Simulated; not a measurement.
**A spherical quantum dot from 1 to 8 electrons**

Aim: add electrons one at a time to a hard-walled sphere of radius 8.57 bohr*, with a point charge of +1 at the centre, try the lowest free levels for each, keep the configuration of least energy, and see where shells close.

The numbers are computed with a radial solver (version 2): non-relativistic spin-polarised Kohn-Sham, LDA (Slater exchange, Perdew-Wang correlation), spherically averaged shells.

**1. The model**

```
well                     : a hard-walled sphere of radius 8.57 bohr*, with a point charge of +1 at the centre
functional               : LDA (Slater exchange, Perdew-Wang correlation)
levels                   : named by radial order: 1s, 1p, 1d, 2s, 1f and so on
units                    : effective atomic units, hartree* and bohr*
configuration carried in : none
```

Each count now gets its runs.

**2. N = 1**

Trying: add 1s up. Settings of this run:

```ini
kind = hard wall
xc = PW
radius = 8.57  # bohr
z = 1  # e
electrons = 1
background = 0  # e
configuration = 1s(up 1, down 0)
```

Run with:

```bash
$ python run_model.py task.json out
```

task.json names the series; the program runs every candidate in turn, and a move starts from the lowest state found so far. In the records, mag is the spin moment and err the last SCF error; their hartree and bohr are effective units.

Results of the run (chosen fields of its result record, rounded):

```text
{
  "status": "converged",
  "energy_total [hartree]": -0.478676812,
  "energy_kinetic [hartree]": 0.4670544,
  "energy_external [hartree]": -0.9660427,
  "energy_hartree [hartree]": 0.2986017,
  "energy_xc [hartree]": -0.2782902,
  "energy_background [hartree]": 0.0,
  "orbitals [level, occupation, hartree, mean radius in bohr]": [
    ["1s up", 1, -0.268824, 1.57907]
  ],
  "r2_mean [bohr^2]": 3.36896,
  "mag [bohr magneton]": 1,
  "err": 5.1e-12
}
```

The series goes on from 1s(up 1, down 0).

**3. 2 electrons**

Trying: add 1s down. Settings of this run:

```ini
kind = hard wall
xc = PW
radius = 8.57  # bohr
z = 1  # e
electrons = 2
background = 0  # e
configuration = 1s2
```

Results of the run (chosen fields of its result record, rounded):

```text
{
  "status": "converged",
  "energy_total [hartree]": -0.504905119,
  "energy_kinetic [hartree]": 0.5039406,
  "energy_external [hartree]": -1.388162,
  "energy_hartree [hartree]": 0.8038353,
  "energy_xc [hartree]": -0.4245194,
  "energy_background [hartree]": 0.0,
  "orbitals [level, occupation, hartree, mean radius in bohr]": [
    ["1s up", 1, 0.0851228, 2.39601],
    ["1s down", 1, 0.0851228, 2.39601]
  ],
  "r2_mean [bohr^2]": 7.984154,
  "mag [bohr magneton]": 0,
  "err": 1.7e-10,
  "alpha [bohr^3]": 56.54867
}
```

Trying: add 1p up. Changed: configuration = 1s(up 1, down 0) 1p(up 1, down 0).

Result:

```text
{
  "status": "converged",
  "energy_total [hartree]": -0.365141045,
  "energy_kinetic [hartree]": 0.5666553,
  "energy_external [hartree]": -1.151704,
  "energy_hartree [hartree]": 0.5982377,
  "energy_xc [hartree]": -0.3783303,
  "energy_background [hartree]": 0.0,
  "orbitals [level, occupation, hartree, mean radius in bohr]": [
    ["1s up", 1, -0.0677088, 1.71501],
    ["1p up", 1, 0.180733, 4.8473]
  ],
  "r2_mean [bohr^2]": 14.80811,
  "mag [bohr magneton]": 2,
  "err": 3e-10
}
```

| candidate | configuration | above the lowest (hartree*) |
| --- | --- | --- |
| add 1s down | 1s2 | lowest |
| add 1p up | 1s(up 1, down 0) 1p(up 1, down 0) | 0.140 |

Kept: 1s2.

**4. N = 3**

Trying: add 1p up. Settings of this run:

```ini
kind = hard wall
xc = PW
radius = 8.57  # bohr
z = 1  # e
electrons = 3
background = 0  # e
configuration = 1s2 1p(up 1, down 0)
```

Results of the run (chosen fields of its result record, rounded):

```text
{
  "status": "converged",
  "energy_total [hartree]": -0.21367445,
  "energy_kinetic [hartree]": 0.606105,
  "energy_external [hartree]": -1.513646,
  "energy_hartree [hartree]": 1.215416,
  "energy_xc [hartree]": -0.5215497,
  "energy_background [hartree]": 0.0,
  "orbitals [level, occupation, hartree, mean radius in bohr]": [
    ["1s up", 1, 0.24271, 2.79937],
    ["1p up", 1, 0.35521, 5.28797],
    ["1s down", 1, 0.245318, 2.48744]
  ],
  "r2_mean [bohr^2]": 16.44714,
  "mag [bohr magneton]": 1,
  "err": 8.2e-10
}
```

Trying: add 2s up. Changed: configuration = 1s2 2s(up 1, down 0).

Result:

```text
{
  "status": "converged",
  "energy_total [hartree]": -0.197789003,
  "energy_kinetic [hartree]": 0.700985,
  "energy_external [hartree]": -1.604146,
  "energy_hartree [hartree]": 1.251957,
  "energy_xc [hartree]": -0.5465857,
  "energy_background [hartree]": 0.0,
  "orbitals [level, occupation, hartree, mean radius in bohr]": [
    ["1s up", 1, 0.243355, 2.708],
    ["2s up", 1, 0.371308, 4.57267],
    ["1s down", 1, 0.273025, 3.25897]
  ],
  "r2_mean [bohr^2]": 16.82733,
  "mag [bohr magneton]": 1,
  "err": 1.6e-09
}
```

Trying: move 1p up to 2s up: the same state as a run above.

| candidate | configuration | above the lowest (hartree*) |
| --- | --- | --- |
| add 1p up | 1s2 1p(up 1, down 0) | lowest |
| add 2s up | 1s2 2s(up 1, down 0) | 0.0159 |
| move 1p up to 2s up | 1s2 2s(up 1, down 0) | 0.0159 |

The series goes on from 1s2 1p(up 1, down 0).

From the same record, its empty bound levels (hartree) and its density (bohr, e/bohr³):

```text
empty: [["1d up", 0.43639], ["2s up", 0.37389], ["1f up", 0.53683], ["1p down", 0.37509], ["1d down", 0.45669], ["2s down", 0.38561], ["1f down", 0.55676]]
r: [0.1622, 0.5929, 1.024, 1.454, 1.885, 2.316, 2.747, 3.177, 3.608, 4.039, 4.47, 4.9, 5.331, 5.762, 6.192, 6.623, 7.054, 7.485, 7.915, 8.346]
n: [0.2178, 0.09504, 0.04408, 0.02203, 0.01189, 0.00698, 0.004488, 0.003166, 0.002426, 0.001981, 0.001678, 0.001433, 0.001203, 0.0009692, 0.000734, 0.0005084, 0.0003104, 0.0001557, 5.403e-05, 5.923e-06]
```

**5. Electron number 4**

Trying: add 1p up. Settings of this run:

```ini
kind = hard wall
xc = PW
radius = 8.57  # bohr
z = 1  # e
electrons = 4
background = 0  # e
configuration = 1s2 1p(up 2, down 0)
```

Results of the run (chosen fields of its result record, rounded):

```text
{
  "status": "converged",
  "energy_total [hartree]": 0.209757863,
  "energy_kinetic [hartree]": 0.7344146,
  "energy_external [hartree]": -1.647504,
  "energy_hartree [hartree]": 1.778255,
  "energy_xc [hartree]": -0.6554073,
  "energy_background [hartree]": 0.0,
  "orbitals [level, occupation, hartree, mean radius in bohr]": [
    ["1s up", 1, 0.400204, 3.18455],
    ["1p up", 2, 0.49241, 5.44443],
    ["1s down", 1, 0.4025, 2.50083]
  ],
  "r2_mean [bohr^2]": 21.33701,
  "mag [bohr magneton]": 2,
  "err": 4.3e-11
}
```

Trying: add 2s up. Changed: configuration = 1s2 1p(up 1, down 0) 2s(up 1, down 0).

Result:

```text
{
  "status": "converged",
  "energy_total [hartree]": 0.227961322,
  "energy_kinetic [hartree]": 0.8315182,
  "energy_external [hartree]": -1.743502,
  "energy_hartree [hartree]": 1.817616,
  "energy_xc [hartree]": -0.6776709,
  "energy_background [hartree]": 0.0,
  "orbitals [level, occupation, hartree, mean radius in bohr]": [
    ["1s up", 1, 0.397754, 2.98043],
    ["1p up", 1, 0.494807, 5.47781],
    ["2s up", 1, 0.510087, 4.39721],
    ["1s down", 1, 0.435987, 3.62227]
  ],
  "r2_mean [bohr^2]": 21.49878,
  "mag [bohr magneton]": 2,
  "err": 2.9e-10
}
```

Trying: add 1p down. Changed: configuration = 1s2 1p(up 1, down 1).

Result:

```text
{
  "status": "converged",
  "energy_total [hartree]": 0.224871822,
  "energy_kinetic [hartree]": 0.7278255,
  "energy_external [hartree]": -1.643196,
  "energy_hartree [hartree]": 1.777114,
  "energy_xc [hartree]": -0.6368718,
  "energy_background [hartree]": 0.0,
  "orbitals [level, occupation, hartree, mean radius in bohr]": [
    ["1s up", 1, 0.400575, 2.84675],
    ["1p up", 1, 0.504543, 5.44187],
    ["1s down", 1, 0.400575, 2.84675],
    ["1p down", 1, 0.504543, 5.44187]
  ],
  "r2_mean [bohr^2]": 21.33894,
  "mag [bohr magneton]": 0,
  "err": 1.6e-10
}
```

Trying: move 1p up to 2s up: the same state as a run above.

Trying: move 1p up to 1p down: the same state as a run above.

| candidate | configuration | above the lowest (hartree*) |
| --- | --- | --- |
| add 1p up | 1s2 1p(up 2, down 0) | lowest |
| add 2s up | 1s2 1p(up 1, down 0) 2s(up 1, down 0) | 0.0182 |
| add 1p down | 1s2 1p(up 1, down 1) | 0.0151 |
| move 1p up to 2s up | 1s2 1p(up 1, down 0) 2s(up 1, down 0) | 0.0182 |
| move 1p up to 1p down | 1s2 1p(up 1, down 1) | 0.0151 |

Lowest: 1s2 1p(up 2, down 0).

**6. 5 electrons**

Trying: add 1p up. Settings of this run:

```ini
kind = hard wall
xc = PW
radius = 8.57  # bohr
z = 1  # e
electrons = 5
background = 0  # e
configuration = 1s2 1p(up 3, down 0)
```

Results of the run (chosen fields of its result record, rounded):

```text
{
  "status": "converged",
  "energy_total [hartree]": 0.771864541,
  "energy_kinetic [hartree]": 0.883293,
  "energy_external [hartree]": -1.782376,
  "energy_hartree [hartree]": 2.483548,
  "energy_xc [hartree]": -0.8126007,
  "energy_background [hartree]": 0.0,
  "orbitals [level, occupation, hartree, mean radius in bohr]": [
    ["1s up", 1, 0.554584, 3.60165],
    ["1p up", 3, 0.631946, 5.56786],
    ["1s down", 1, 0.554762, 2.45448]
  ],
  "r2_mean [bohr^2]": 24.70727,
  "mag [bohr magneton]": 3,
  "err": 1.2e-10
}
```

Trying: add 2s up. Changed: configuration = 1s2 1p(up 2, down 0) 2s(up 1, down 0).

Result:

```text
{
  "status": "converged",
  "energy_total [hartree]": 0.792641892,
  "energy_kinetic [hartree]": 0.9793338,
  "energy_external [hartree]": -1.882729,
  "energy_hartree [hartree]": 2.526324,
  "energy_xc [hartree]": -0.8302863,
  "energy_background [hartree]": 0.0,
  "orbitals [level, occupation, hartree, mean radius in bohr]": [
    ["1s up", 1, 0.549566, 3.22557],
    ["1p up", 2, 0.634733, 5.59221],
    ["2s up", 1, 0.651101, 4.2306],
    ["1s down", 1, 0.594391, 3.96028]
  ],
  "r2_mean [bohr^2]": 24.73022,
  "mag [bohr magneton]": 3,
  "err": 1.6e-09
}
```

Trying: add 1p down. Changed: configuration = 1s2 1p(up 2, down 1).

Result:

```text
{
  "status": "converged",
  "energy_total [hartree]": 0.797622164,
  "energy_kinetic [hartree]": 0.8705536,
  "energy_external [hartree]": -1.775916,
  "energy_hartree [hartree]": 2.483451,
  "energy_xc [hartree]": -0.780466,
  "energy_background [hartree]": 0.0,
  "orbitals [level, occupation, hartree, mean radius in bohr]": [
    ["1s up", 1, 0.554754, 3.22552],
    ["1p up", 2, 0.64141, 5.5671],
    ["1s down", 1, 0.554394, 2.8279],
    ["1p down", 1, 0.653866, 5.5614]
  ],
  "r2_mean [bohr^2]": 24.68053,
  "mag [bohr magneton]": 1,
  "err": 1.4e-10
}
```

Trying: move 1p up to 2s up: the same state as a run above.

| candidate | configuration | above the lowest (hartree*) |
| --- | --- | --- |
| add 1p up | 1s2 1p(up 3, down 0) | lowest |
| add 2s up | 1s2 1p(up 2, down 0) 2s(up 1, down 0) | 0.0208 |
| add 1p down | 1s2 1p(up 2, down 1) | 0.0258 |
| move 1p up to 2s up | 1s2 1p(up 2, down 0) 2s(up 1, down 0) | 0.0208 |

The series goes on from 1s2 1p(up 3, down 0).

(Continued in part 2 of 2.)
